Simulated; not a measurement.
# Lu2Sc3N: one candidate of a structure search, part 3 of 3

The task: take a trial cell of Lu2Sc3N to zero force and stress.

DFT PBE, scalar-relativistic, plane waves, PAW. The steps go on from the part before.

### Step 4. Spin check on a coarse mesh

File input.yaml:

```yaml
crystal:
  lattice:
    - [5.1532273443, 0.0, 0.0]
    - [-2.5766136721, 4.4628257916, 0.0]
    - [0.0, 0.0, 5.7283711828]
  atoms:
    - { symbol: Lu, position: [0.3333333333, 0.6666666667, 0.5] }
    - { symbol: Lu, position: [0.6666666667, 0.3333333333, 0.5] }
    - { symbol: Sc, position: [0.3333333333, 0.6666666667, 0.0], spin: 1.0 }
    - { symbol: Sc, position: [0.6666666667, 0.3333333333, 0.0], spin: 1.0 }
    - { symbol: Sc, position: [0.0, 0.0, 0.0], spin: 1.0 }
    - { symbol: "N", position: [0.0, 0.0, 0.5] }
basis:
  ecutwfc: 420
kpoints:
  mp_grid: { grid: [6, 6, 4] }
hamiltonian:
  xc: pbe
scf:
  occupations: { method: gaussian, width: 0.1 }
  lower_state_search: "off"
output:
  forces: true
  stress: true
  eigenvalues: true
  populations: true
magnetization:
  spin_polarized: true
```

Started as:

```
> dft run input.yaml --threads 1 --pin off --max-ram 2560MiB --backend cpu --events-out ev --progress --plain --runs-dir out
```

The program printed, shortened:

```text
[...]
SCF converged after 22 iterations
Magnetization: -0.0000 μB (44.0000 up, 44.0000 down)
Absolute magnetization: 0.0001 μB (∫|ρ↑−ρ↓|, with the PAW one-centre terms)
Spin contamination: 0.0000 ħ² per cell (⟨S²⟩ above its minimum at these occupations)
[...]
       -0.000000       0.082110       0.000000
        0.000000       0.000000       0.229987
  P = ⅓ Tr σ = 0.1314 GPa (1.314 kbar)
--- Band table (eV; the first three rows and the last of 42) ---
[...]
--- Löwdin populations: 6 sites ---
  site symbol       q [e]    m [muB]
     0     Lu     25.0392    -0.0000
     1     Lu     25.0392    -0.0000
     2     Sc     10.7232    -0.0000
     3     Sc     10.7232    -0.0000
     4     Sc     10.5232    -0.0000
     5      N      5.6583    -0.0000
  spilling = 0.003338 (of n_electrons = 88.000000)
```

It took 52 s on 1 thread of Arm Neoverse V2, shared host; peak memory 0.55 GiB.

Per atom:

```csv
atom,Löwdin electrons
Lu1,25.04
Lu2,25.04
Sc3,10.72
Sc4,10.72
Sc5,10.52
N6,5.66
```

The Löwdin counts miss 0.29 of the 88 electrons, which the atomic orbitals do not span, so they are no charges.

The same cell is solved with trial moments on Sc. The largest site moment that stays is 0.00 μB and the cell's total 0.00 μB. The workflow keeps spin only above 0.25 μB on a site, so the next run goes without spin.

### Step 5. Full relaxation

The end of the coarse run is made exact in the group found at a tolerance of 0.06 Å and reduced to its primitive cell.

File input.yaml:

```yaml
crystal:
  lattice:
    - [5.1532273443, 0.0, 0.0]
    - [-2.5766136721, 4.4628257916, 0.0]
    - [0.0, 0.0, 5.7283711828]
  atoms:
    - { symbol: Lu, position: [0.3333333333, 0.6666666667, 0.5] }
    - { symbol: Lu, position: [0.6666666667, 0.3333333333, 0.5] }
    - { symbol: Sc, position: [0.3333333333, 0.6666666667, 0.0] }
    - { symbol: Sc, position: [0.6666666667, 0.3333333333, 0.0] }
    - { symbol: Sc, position: [0.0, 0.0, 0.0] }
    - { symbol: "N", position: [0.0, 0.0, 0.5] }
basis:
  ecutwfc: 420
kpoints:
  mp_grid: { grid: [12, 12, 8] }
hamiltonian:
  xc: pbe
scf:
  occupations: { method: gaussian, width: 0.1 }
output:
  forces: true
  stress: true
  eigenvalues: true
relax:
  adjacent_minimum: "off"
  f_tol: 0.01
  max_steps: 80
  cell: { stress_tol: 0.05 }
```

Started as:

```
> dft run input.yaml --threads 1 --pin off --max-ram 2560MiB --backend cpu --events-out ev --progress --plain --runs-dir out
```

The program printed:

```text
Warning: RAYON_NUM_THREADS=1 ignored (pool sized by the plan → 1); use --threads N
[... 10 set-up lines as earlier in the session ...]
Crystal: 6 atoms, lattice volume = 131.741 Å³
Basis set: ecut = 420 eV, 2581 PW (Γ), exchange–correlation on 72×72×80 points (8 copies of the dense FFT grid, shifted against one another)
Bands: 53, of which v1, the nominal top of the filled ones, is band 44 counted from 1 (43 counted from 0)
[... 1 set-up line as earlier in the session ...]
Space group: P6/mmm (ITA 191), of the structure as read, at distance tolerance 5.1e-5 Å
k-points: 95 of 1152
[... 10 set-up lines as earlier in the session ...]
SCF iter   1: F=—  HF=-36251.754048 eV  |F-HF|=—  |Δ(HF+E_count)|=         —  Δρ=8.99e-3  dr2=1.56e-1  ethr=1.77e-3  ⟨swp⟩=7.8  Hψ=21302  notcnv=0
preconditioner: auto → Kerker (q_TF=auto, 2.551 Å⁻¹)  [metal: Δε(μ)=0.001 eV  Ē_g=14.371 eV  σ=0.100 eV  W_gap=0.00  n_scr=28 (ndim 8)  ℏωp=28.6 eV  f_vac=0.000  D(μ)=6.34/eV (n_scr^D=58)]
SCF iter   2: F=—  HF=-36251.729589 eV  |F-HF|=—  |Δ(HF+E_count)|=   2.45e-2  Δρ=4.71e-3  dr2=3.71e-2  ethr=1.77e-4  ⟨swp⟩=2.4  Hψ=10290  notcnv=0  defer=67
SCF iter   3: F=—  HF=-36251.734254 eV  |F-HF|=—  |Δ(HF+E_count)|=   4.67e-3  Δρ=2.76e-3  dr2=8.40e-3  ethr=4.22e-5  ⟨swp⟩=2.4  Hψ=9814  notcnv=0  defer=69
SCF iter   4: F=—  HF=-36251.724867 eV  |F-HF|=—  |Δ(HF+E_count)|=   9.39e-3  Δρ=1.09e-3  dr2=1.41e-3  ethr=9.55e-6  ⟨swp⟩=3.0  Hψ=12834  notcnv=0  defer=101
SCF iter   5: F=—  HF=-36251.724893 eV  |F-HF|=—  |Δ(HF+E_count)|=   2.63e-5  Δρ=3.98e-4  dr2=2.95e-4  ethr=1.60e-6  ⟨swp⟩=2.2  Hψ=9003  notcnv=0  defer=101
SCF iter   6: F=—  HF=-36251.724868 eV  |F-HF|=—  |Δ(HF+E_count)|=   2.54e-5  Δρ=1.35e-4  dr2=2.36e-5  ethr=3.35e-7  ⟨swp⟩=2.1  Hψ=8668  notcnv=0  defer=101
SCF iter   7: F=—  HF=-36251.724796 eV  |F-HF|=—  |Δ(HF+E_count)|=   7.16e-5  Δρ=3.57e-5  dr2=2.87e-6  ethr=2.69e-8  ⟨swp⟩=2.1  Hψ=9007  notcnv=0  defer=101
SCF iter   8: F=—  HF=-36251.724796 eV  |F-HF|=—  |Δ(HF+E_count)|=   1.62e-7  Δρ=8.27e-6  dr2=1.18e-7  ethr=3.27e-9  ⟨swp⟩=2.1  Hψ=8361  notcnv=0  defer=101
SCF iter   9: F=-36251.724796 eV  HF=-36251.724796 eV  |F-HF|=6.56e-8  |Δ(HF+E_count)|=   3.07e-8  Δρ=4.11e-6  dr2=2.77e-8  ethr=1.14e-10  ⟨swp⟩=14.5  Hψ=31657  notcnv=0
SCF 1 converged in 9 iterations: F = -36251.724796 eV  dr2 = 2.77e-8
relax step   1: F+E_penalty+E_count = -36251.72479593 eV  Δ(F+E_penalty+E_count) = +0.000e0 eV  max|allowed force component| = 3.624e-17 eV/Å  Δτ_max = 0.0000 Å  P = +0.215 GPa  Ω = 131.741 Å³  (9 SCF iters, dr2 threshold 1.00e-7 eV, accepted)
Crystal: 6 atoms, lattice volume = 132.667 Å³
[... 2 set-up lines as earlier in the session ...]
iter 1 solved again at ethr=8.75e-6 eV; its pass at ethr=3.10e-3 eV (dr2=7.70e-3 eV) is discarded
SCF iter   1: F=—  HF=-36251.725727 eV  |F-HF|=—  |Δ(HF+E_count)|=         —  Δρ=1.44e-3  dr2=7.48e-3  ethr=8.75e-6  ⟨swp⟩=2.1  Hψ=25888  notcnv=0
preconditioner: auto → Kerker (q_TF=auto, 2.548 Å⁻¹)  [metal: Δε(μ)=0.010 eV  Ē_g=14.379 eV  σ=0.100 eV  W_gap=0.06  n_scr=28 (ndim 8)  ℏωp=28.5 eV  f_vac=0.000  D(μ)=7.09/eV (n_scr^D=70)]
SCF iter   2: F=—  HF=-36251.725149 eV  |F-HF|=—  |Δ(HF+E_count)|=   5.78e-4  Δρ=7.38e-4  dr2=2.29e-3  ethr=8.50e-6  ⟨swp⟩=1.0  Hψ=5035  notcnv=0
SCF iter   3: F=—  HF=-36251.725150 eV  |F-HF|=—  |Δ(HF+E_count)|=   1.48e-6  Δρ=3.48e-4  dr2=1.50e-4  ethr=2.61e-6  ⟨swp⟩=2.0  Hψ=8062  notcnv=0
SCF iter   4: F=—  HF=-36251.724921 eV  |F-HF|=—  |Δ(HF+E_count)|=   2.30e-4  Δρ=2.09e-4  dr2=5.48e-5  ethr=1.70e-7  ⟨swp⟩=3.0  Hψ=10716  notcnv=0
SCF iter   5: F=—  HF=-36251.724841 eV  |F-HF|=—  |Δ(HF+E_count)|=   8.01e-5  Δρ=1.48e-4  dr2=6.31e-5  ethr=6.23e-8  ⟨swp⟩=2.1  Hψ=9241  notcnv=0
SCF iter   6: F=—  HF=-36251.724834 eV  |F-HF|=—  |Δ(HF+E_count)|=   6.45e-6  Δρ=2.89e-5  dr2=1.17e-6  ethr=6.23e-8  ⟨swp⟩=2.0  Hψ=6077  notcnv=0
SCF iter   7: F=—  HF=-36251.724834 eV  |F-HF|=—  |Δ(HF+E_count)|=   4.60e-8  Δρ=1.01e-5  dr2=2.59e-7  ethr=5.19e-10  ⟨swp⟩=10.9  Hψ=33136  notcnv=0
SCF iter   8: F=-36251.724834 eV  HF=-36251.724834 eV  |F-HF|=5.33e-8  |Δ(HF+E_count)|=   9.59e-8  Δρ=4.32e-6  dr2=4.98e-8  ethr=2.94e-10  ⟨swp⟩=5.8  Hψ=23280  notcnv=0
SCF 2 converged in 8 iterations: F = -36251.724834 eV  dr2 = 4.98e-8
relax step   2: F+E_penalty+E_count = -36251.72483400 eV  Δ(F+E_penalty+E_count) = -3.808e-5 eV  max|allowed force component| = 1.619e-17 eV/Å  Δτ_max = 0.0000 Å  P = -0.126 GPa  Ω = 132.667 Å³  energy of the carried Pulay correction = -5.667e-4 eV  (8 SCF iters, dr2 threshold 4.56e-7 eV, accepted)
Crystal: 6 atoms, lattice volume = 132.365 Å³
iter 1 solved again at ethr=8.88e-7 eV; its pass at ethr=3.10e-3 eV (dr2=7.82e-4 eV) is discarded
SCF iter   1: F=—  HF=-36251.725304 eV  |F-HF|=—  |Δ(HF+E_count)|=         —  Δρ=4.43e-4  dr2=7.67e-4  ethr=8.88e-7  ⟨swp⟩=2.0  Hψ=22599  notcnv=0
preconditioner: auto → Kerker (q_TF=auto, 2.549 Å⁻¹)  [metal: Δε(μ)=0.013 eV  Ē_g=14.372 eV  σ=0.100 eV  W_gap=0.07  n_scr=28 (ndim 8)  ℏωp=28.5 eV  f_vac=0.000  D(μ)=7.15/eV (n_scr^D=70)]
SCF iter   2: F=—  HF=-36251.725257 eV  |F-HF|=—  |Δ(HF+E_count)|=   4.75e-5  Δρ=2.02e-4  dr2=2.05e-4  ethr=8.71e-7  ⟨swp⟩=1.6  Hψ=5107  notcnv=0
SCF iter   3: F=—  HF=-36251.725249 eV  |F-HF|=—  |Δ(HF+E_count)|=   7.89e-6  Δρ=8.10e-5  dr2=9.77e-6  ethr=2.33e-7  ⟨swp⟩=2.0  Hψ=8603  notcnv=0
SCF iter   4: F=—  HF=-36251.725158 eV  |F-HF|=—  |Δ(HF+E_count)|=   9.10e-5  Δρ=5.18e-5  dr2=3.18e-6  ethr=1.11e-8  ⟨swp⟩=3.0  Hψ=10591  notcnv=0
SCF iter   5: F=—  HF=-36251.725157 eV  |F-HF|=—  |Δ(HF+E_count)|=   6.12e-7  Δρ=1.64e-5  dr2=8.90e-7  ethr=3.62e-9  ⟨swp⟩=2.1  Hψ=9216  notcnv=0
SCF iter   6: F=—  HF=-36251.725157 eV  |F-HF|=—  |Δ(HF+E_count)|=   5.85e-8  Δρ=5.91e-6  dr2=4.32e-8  ethr=5.87e-11  ⟨swp⟩=8.0  Hψ=34043  notcnv=0
SCF iter   7: F=-36251.725157 eV  HF=-36251.725157 eV  |F-HF|=1.39e-8  |Δ(HF+E_count)|=   1.23e-8  Δρ=2.06e-6  dr2=6.54e-9  ethr=4.91e-11  ⟨swp⟩=5.9  Hψ=23175  notcnv=0
SCF 3 converged in 7 iterations: F = -36251.725157 eV  dr2 = 6.54e-9
relax step   3: F+E_penalty+E_count = -36251.72515706 eV  Δ(F+E_penalty+E_count) = -3.231e-4 eV  max|allowed force component| = 1.291e-17 eV/Å  Δτ_max = 0.0000 Å  P = -0.017 GPa  Ω = 132.365 Å³  energy of the carried Pulay correction = -3.816e-4 eV  (7 SCF iters, dr2 threshold 5.16e-8 eV, accepted)
[... 1 set-up line as earlier in the session ...]
iter 1 solved again at ethr=3.57e-7 eV; its pass at ethr=3.10e-3 eV (dr2=3.14e-4 eV) is discarded
SCF iter   1: F=—  HF=-36251.725606 eV  |F-HF|=—  |Δ(HF+E_count)|=         —  Δρ=3.00e-5  dr2=7.11e-8  ethr=3.57e-7  ⟨swp⟩=4.8  Hψ=41057  notcnv=0
eigensolver tolerance schedule: the retry pair's looser diagonalisation over-reported the residual by 4421.86 of it (diagonalisation noise at 1.04 of the residual, at the tolerance the schedule requests for it); recorded, not acted on — ethr = c·dr2/N_el stays at c = 1.0e-1
preconditioner: auto → Kerker (q_TF=auto, 2.549 Å⁻¹)  [metal: Δε(μ)=0.011 eV  Ē_g=14.374 eV  σ=0.100 eV  W_gap=0.06  n_scr=28 (ndim 8)  ℏωp=28.5 eV  f_vac=0.000  D(μ)=7.11/eV (n_scr^D=70)]
SCF iter   2: F=—  HF=-36251.725534 eV  |F-HF|=—  |Δ(HF+E_count)|=   7.14e-5  Δρ=1.55e-5  dr2=1.98e-8  ethr=8.08e-11  ⟨swp⟩=4.5  Hψ=17740  notcnv=0
SCF iter   3: F=—  HF=-36251.725536 eV  |F-HF|=—  |Δ(HF+E_count)|=   1.32e-6  Δρ=3.90e-6  dr2=6.61e-9  ethr=2.25e-11  ⟨swp⟩=3.0  Hψ=10616  notcnv=0
SCF iter   4: F=—  HF=-36251.725536 eV  |F-HF|=—  |Δ(HF+E_count)|=   3.55e-8  Δρ=1.33e-6  dr2=9.52e-10  ethr=7.51e-12  ⟨swp⟩=3.0  Hψ=12192  notcnv=0
SCF iter   5: F=—  HF=-36251.725536 eV  |F-HF|=—  |Δ(HF+E_count)|=   5.78e-9  Δρ=4.25e-7  dr2=1.30e-10  ethr=1.08e-12  ⟨swp⟩=2.0  Hψ=7829  notcnv=0
SCF iter   6: F=-36251.725536 eV  HF=-36251.725536 eV  |F-HF|=1.46e-11  |Δ(HF+E_count)|=  4.44e-10  Δρ=9.85e-8  dr2=1.80e-11  ethr=1.00e-12  ⟨swp⟩=8.5  Hψ=28925  notcnv=0
SCF 4 converged in 6 iterations: F = -36251.725536 eV  dr2 = 1.80e-11
relax step   4: F+E_penalty+E_count = -36251.72553561 eV  Δ(F+E_penalty+E_count) = -3.785e-4 eV  max|allowed force component| = 1.156e-17 eV/Å  Δτ_max = 0.0000 Å  P = -0.014 GPa  Ω = 132.365 Å³  stress off target by 3.16e-2 GPa  SCF on the basis re-selected at this cell (its energy is not comparable with the rows above)  (6 SCF iters)
basis re-selected at this cell: Δ(F+E_penalty+E_count) = -3.785e-4 eV, ΔP = +0.003 GPa vs the last step (what re-selecting the basis moved, of the pressure what is left beyond the Pulay correction that the steps carried, after the strain that the cell walked since its last selection, with what the two solves' SCF thresholds leave and, on support functions, any second-order correction that the steps lacked; it is no measure of the basis error at this ecutwfc). This SCF's stress stands 3.16e-2 GPa from its target on what of the cell is left free (relax.cell.stress_tol is 5.00e-2 GPa) and its largest allowed force component is 1.16e-17 eV/Å (relax.f_tol is 1.00e-2 eV/Å): within both
SCF converged after 6 iterations
Free energy (F): -36251.725536 eV
Harris-Foulkes:  -36251.725536 eV  (|F-HF|=1.46e-11)
Internal energy: -36251.689961 eV  (E = F + TS)
E sigma→0 (E₀):  -36251.707748 eV
Entropy (-TS):   -0.035574 eV (-5.929 meV/atom)
Fermi energy:    11.620184 eV
--- Per-component energies (eV) ---
  E_band       = -527.231060
  E_kinetic    = 1744.867790
  E_local      = -17504.504339  (includes V_loc(G=0)·N_el)
  E_nonlocal   = 1455.302058
  E_hartree    = 7210.100694
  E_xc         = -807.399513
  E_vxc        = -977.772219  (∫ρ·V_xc dr)
  E_paw        = -17743.432171  (= ΣΔE_a)
  E_vpaw       = 334.673999  (= ΣTr[D̂ρ^β])
  E_aug_tail   = 0.000190  (compensation charges beyond the density's cutoff)
  E_ewald      = -10606.624671
  E_smearing   = -0.035574  (= −TS)
  E_closure    = 0.000000  (closes the sum)
  Σ components = -36251.725536   (vs F -36251.725536, Δ=0.00e0)
--- Forces (eV/Å), atoms counted from 1 ---
  atom   1  Lu    -0.00000000    -0.00000000     0.00000000
  atom   2  Lu     0.00000000     0.00000000    -0.00000000
  atom   3  Sc     0.00000000     0.00000000    -0.00000000
  atom   4  Sc    -0.00000000    -0.00000000     0.00000000
  atom   5  Sc    -0.00000000    -0.00000000     0.00000000
  atom   6  N     -0.00000000    -0.00000000     0.00000000
  max |Σ_I F_I| component: 4.63e-18 eV/Å
--- Stress (GPa, compression-positive) ---
       -0.031557      -0.000000      -0.000000
       -0.000000      -0.031557       0.000000
       -0.000000       0.000000       0.021085
  P = ⅓ Tr σ = -0.0140 GPa (-0.140 kbar)
--- Band table (eV; the first three rows and the last of 95) ---
  k-point 0: bands = ["-44.9316", "-44.8333", "-37.8171", "-37.3732", "-37.2915", "-16.5891", "-16.5891", "-16.4153", "-16.2846", "-16.2326", "-16.2275", "-16.2275", "-15.9456", "-15.9456", "-15.8060", "-15.8060", "-15.3062", "-15.3062", "-15.2974", "-15.1709", "-0.7860", "6.1816", "6.2269", "6.3016", "6.3133", "6.3133", "6.3235", "6.3235", "6.3508", "6.3508", "6.3625", "6.3625", "6.3686", "6.3719", "6.3732", "7.0834", "9.2152", "9.2152", "9.6842", "10.4947", "10.9091", "10.9091", "11.5800", "11.7542", "11.7542", "11.7941", "12.1439", "12.1439", "12.4706", "12.4706", "13.4209", "13.4209", "13.5072"]
  k-point 1: bands = ["-44.9315", "-44.8333", "-37.8171", "-37.3733", "-37.2916", "-16.5890", "-16.5890", "-16.3975", "-16.2730", "-16.2255", "-16.2255", "-16.2067", "-15.9477", "-15.9477", "-15.8055", "-15.8055", "-15.3314", "-15.3068", "-15.3068", "-15.2007", "-0.7801", "6.1840", "6.2269", "6.2999", "6.3124", "6.3124", "6.3236", "6.3236", "6.3508", "6.3508", "6.3620", "6.3620", "6.3664", "6.3719", "6.3732", "7.1439", "9.2079", "9.2079", "9.5485", "10.5125", "10.9462", "10.9462", "11.7519", "11.7726", "11.7726", "11.8417", "12.1026", "12.1026", "12.5725", "12.5725", "13.4320", "13.4320", "13.4592"]
  k-point 2: bands = ["-44.9315", "-44.8333", "-37.8171", "-37.3735", "-37.2918", "-16.5889", "-16.5889", "-16.3662", "-16.2237", "-16.2205", "-16.2205", "-16.1366", "-15.9530", "-15.9530", "-15.8042", "-15.8042", "-15.4232", "-15.3085", "-15.3085", "-15.2798", "-0.7659", "6.1890", "6.2269", "6.2960", "6.3105", "6.3105", "6.3237", "6.3237", "6.3507", "6.3507", "6.3610", "6.3610", "6.3615", "6.3720", "6.3732", "7.3001", "9.1906", "9.1906", "9.2920", "10.4546", "11.0362", "11.0362", "11.8287", "11.8287", "12.0129", "12.0456", "12.0456", "12.2558", "12.7884", "12.7884", "13.3418", "13.4618", "13.4618"]
  k-point 94: bands = ["-44.8825", "-44.8825", "-37.8081", "-37.3381", "-37.3381", "-16.5915", "-16.5915", "-16.3338", "-16.2571", "-16.0529", "-16.0529", "-16.0425", "-15.9667", "-15.9667", "-15.8346", "-15.6419", "-15.6419", "-15.5107", "-15.5107", "-15.2227", "-0.6229", "6.2740", "6.2740", "6.2864", "6.2864", "6.2959", "6.3005", "6.3061", "6.3061", "6.3464", "6.3464", "6.3596", "6.3596", "6.3716", "6.3832", "8.6085", "8.6085", "8.6848", "9.8951", "9.8951", "11.0550", "11.4522", "11.5064", "11.5064", "11.8260", "11.8260", "11.8919", "12.2014", "12.6530", "12.6530", "13.5702", "13.5702", "14.1583"]
--- Relaxed structure (3 steps of the walk, 3 accepted, 1 SCFs on fresh bases) ---
  F+E_penalty+E_count = -36251.72553561 eV   max|allowed force component| = 1.156e-17 eV/Å   (the final SCF, on the basis selected at the relaxed cell)
  cell:  # Å, volume = 132.3654 Å³
    - [5.155224226024457, -2.8878609279238516e-11, -3.901003331136116e-34]
    - [-2.577612112987219, 4.464555141956589, 2.7950936618008487e-34]
    - [-3.6136569656803255e-34, -3.613656965680326e-35, 5.751071214848698]
  atoms:
    - { symbol: Lu, position: [0.3333333333333333, 0.6666666666666665, 0.4999999999999999] }
    - { symbol: Lu, position: [0.6666666666666665, 0.33333333333333326, 0.4999999999999999] }
    - { symbol: Sc, position: [0.3333333333333333, 0.6666666666666665, -1.1075635011027655e-35] }
    - { symbol: Sc, position: [0.6666666666666665, 0.33333333333333326, 2.933073303315618e-36] }
    - { symbol: Sc, position: [4.249466070608724e-35, 8.166473664369797e-36, -1.1075635011027656e-35] }
    - { symbol: N, position: [1.518741100844328e-35, 1.8955209514006642e-35, 0.4999999999999999] }
```

Wall time 3.1 min (1 thread of Arm Neoverse V2, shared host); peak memory 0.73 GiB.

Step by step:

```
step  energy from step 1 (eV/cell)  largest force component (eV/Å)  pressure (GPa)  volume (Å³)
   1                        0.0000                          0.0000            0.21       131.74
   2                        0.0000                          0.0000           -0.13       132.67
   3                       -0.0004                          0.0000           -0.02       132.37
   4                       -0.0007                          0.0000           -0.01       132.37
```

Step 1 is the start. Step 4 repeats the geometry before it on a plane-wave basis chosen anew for that cell, so its energy need not be comparable with the rows above.

|  | before | after | change |
| --- | --- | --- | --- |
| a (Å) | 5.153 | 5.155 | 0.0 % |
| b (Å) | 5.153 | 5.155 | 0.0 % |
| c (Å) | 5.728 | 5.751 | +0.4 % |
| volume (Å³/atom) | 21.96 | 22.06 | +0.5 % |
| shortest distance (Å) | 2.864 | 2.876 | +0.4 % |
| space group (0.01 Å) | P6/mmm | P6/mmm | same |

The run keeps the 24 symmetry operations of the start, so it could not have lowered the symmetry.

### Step 6. Results

The summary covers parts 1 to 3. Changes of volume or cell count from the first structure of part 1.

| quantity | value |
| --- | --- |
| symmetry at the end (tolerance 0.05 Å) | space group P6/mmm (No. 191) |
| conventional cell | a = 5.155 Å, b = 5.155 Å, c = 5.751 Å, α = 90.00°, β = 90.00°, γ = 120.00° |
| volume | 22.06 Å³/atom |
| energy over the elements (uncorrected; H, N, O, F and Cl as molecules) | +0.76 eV/atom |
| gap on the mesh | none (metal) |

**Reading.** The space group P6/mmm (No. 191) is kept, and the volume per atom grows by 12.7 % from the first guess. The formation energy is positive, so the separate elements lie lower. No finished test with a distortion of lower symmetry is shown, so the end may be a saddle point. Spin-orbit coupling is left out for Lu. Other magnetic orders were not searched.
